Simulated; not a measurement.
# CCl2Se: rigid scan of one bond length in Python

How does the energy of CCl2Se change as one bond is stretched? The task is a rigid scan of one bond length, for CCl2Se. SMILES: ClC(Cl)=[Se].

Computed with an electronic-structure code, driven from Python. Level of theory: r2SCAN/def2-SVP.

### 1 Starting point

Bond lengths: Cl1–C2 1.812 Å, C2–Cl3 1.777 Å, C2–Se4 1.762 Å. Angles: Cl1–C2–Cl3 120.5°, Cl1–C2–Se4 122.6°, Cl3–C2–Se4 116.9°.

The script holds or builds the structure itself.

### 2 Script

Input file scan_ccl2se.py:

```python
'''Potential curve of CCl2Se along one bond.'''

import dft as az
import numpy as np

BASIS = 'def2-SVP'
FUNCTIONAL = 'r2SCAN'

GEOMETRY = '''
Cl    1.32820   -0.55930    1.13220
C     0.02140   -0.00070    0.00870
Cl   -1.47580   -0.94080   -0.16940
Se    0.18170    1.44050   -0.99170
'''

mol = az.Crystal.molecule()
for line in GEOMETRY.strip().splitlines():
    symbol, *xyz = line.split()
    mol = mol.atom(symbol, [float(v) for v in xyz])

symbols = [site.symbol for site in mol.cartesian_sites]
start = np.array([site.position_ang for site in mol.cartesian_sites])
axis = (start[3] - start[1]) / np.linalg.norm(start[3] - start[1])
moving = [3]
lengths, energies = [1.5, 1.62, 1.76, 1.94, 2.2, 2.64, 3.17, 3.88], []
for length in lengths:
    xyz = start.copy()
    xyz[moving] += (length - np.linalg.norm(start[3] - start[1])) * axis
    point = az.Crystal.molecule()
    for symbol, place in zip(symbols, xyz):
        point = point.atom(symbol, place.tolist())
    setup = point.calculation()
    setup = setup.basis(gaussian=BASIS)
    setup = setup.functional(FUNCTIONAL)
    summary = setup.run(threads=1, pin='off').report
    energies.append(summary['free_energy_ev'])
    print(f'r = {length:6.3f} A  E = {energies[-1]:.5f} eV  <S^2> = {abs(summary["mean_field"]["state"]["spin_squared"]):.3f}')

print('energy above the lowest point (eV):', [round(e - min(energies), 3) for e in energies])
```

### 3 What the engine is handed

The engine receives this input (first run):

```yaml
crystal:
  periodic: [false, false, false]
  atoms:
    - { symbol: Cl, position_ang: [1.3282, -0.5593, 1.1322] }
    - { symbol: C, position_ang: [0.0214, -0.0007, 0.0087] }
    - { symbol: Cl, position_ang: [-1.4758, -0.9408, -0.1694] }
    - { symbol: Se, position_ang: [0.15788821371017162, 1.2264167411047993, -0.8430954397732732] }
basis:
  gaussian:
    orbitals: def2-SVP
hamiltonian:
  xc: r2scan
```

### 4 Running it

Launch:

```bash
python scan_ccl2se.py
```

The program printed:

```text
r =  1.500 A  E = -91410.08580 eV  <S^2> = 0.000
r =  1.620 A  E = -91411.42101 eV  <S^2> = 0.000
r =  1.760 A  E = -91411.81209 eV  <S^2> = 0.000
r =  1.940 A  E = -91411.40473 eV  <S^2> = 0.000
r =  2.200 A  E = -91410.20549 eV  <S^2> = 0.000
r =  2.640 A  E = -91408.24923 eV  <S^2> = 0.000
r =  3.170 A  E = -91406.80833 eV  <S^2> = 0.000
r =  3.880 A  E = -91406.06889 eV  <S^2> = 0.000
energy above the lowest point (eV): [1.726, 0.391, 0.0, 0.407, 1.607, 3.563, 5.004, 5.743]
```

It took 65 s on 1 thread of Arm Neoverse V1, shared host; peak memory 0.23 GiB.

### 5 What changed from run to run

The engine's inputs for some of the other runs:

Run 2, against run 1:

```diff
@@ -7 +7 @@
-    - { symbol: Se, position_ang: [0.15788821371017162, 1.2264167411047993, -0.8430954397732732] }
+    - { symbol: Se, position_ang: [0.16880727080698535, 1.3245860803931833, -0.9112390749551351] }
```

Run 5, against run 1:

```diff
@@ -7 +7 @@
-    - { symbol: Se, position_ang: [0.15788821371017162, 1.2264167411047993, -0.8430954397732732] }
+    - { symbol: Se, position_ang: [0.22158271344158506, 1.799071220287039, -1.2405999783341342] }
```

Run 7, against run 1:

```diff
@@ -7 +7 @@
-    - { symbol: Se, position_ang: [0.15788821371017162, 1.2264167411047993, -0.8430954397732732] }
+    - { symbol: Se, position_ang: [0.3098450916408293, 2.5926067128681423, -1.7914276960541837] }
```

### 6 The runs side by side

From the records of these 8 runs:

| run | distance (Å) | energy from run 3 (eV) | SCF cycles | CPU time (s) |
| --- | --- | --- | --- | --- |
| 1 | 1.50 | 1.7263 | 16 | 5.2 |
| 2 | 1.62 | 0.3911 | 17 | 5.4 |
| 3 | 1.76 | 0.0000 | 16 | 5.4 |
| 4 | 1.94 | 0.4074 | 16 | 4.9 |
| 5 | 2.20 | 1.6066 | 22 | 5.9 |
| 6 | 2.64 | 3.5629 | 51 | 10 |
| 7 | 3.17 | 5.0038 | 63 | 14 |
| 8 | 3.88 | 5.7432 | 71 | 13 |

### 7 Outcome

```
                  quantity     value
             runs compared         8
           range of energy  5.743 eV
lowest point, distance (Å)      1.76
```

What this shows: The curve has its lowest point inside the range, at 1.76. The ends stand 1.73 and 5.74 eV above it. Notes:
- The rest of the molecule is held rigid at a force-field or estimated start geometry, and the basis set is modest; single-reference methods fail as a bond breaks.
- The orbitals are restricted, so S² is zero by construction.
- Toward dissociation an unrestricted state can lie under the restricted one, by tenths of an eV for polar bonds under a functional and by 1 to 2 eV or more for others.
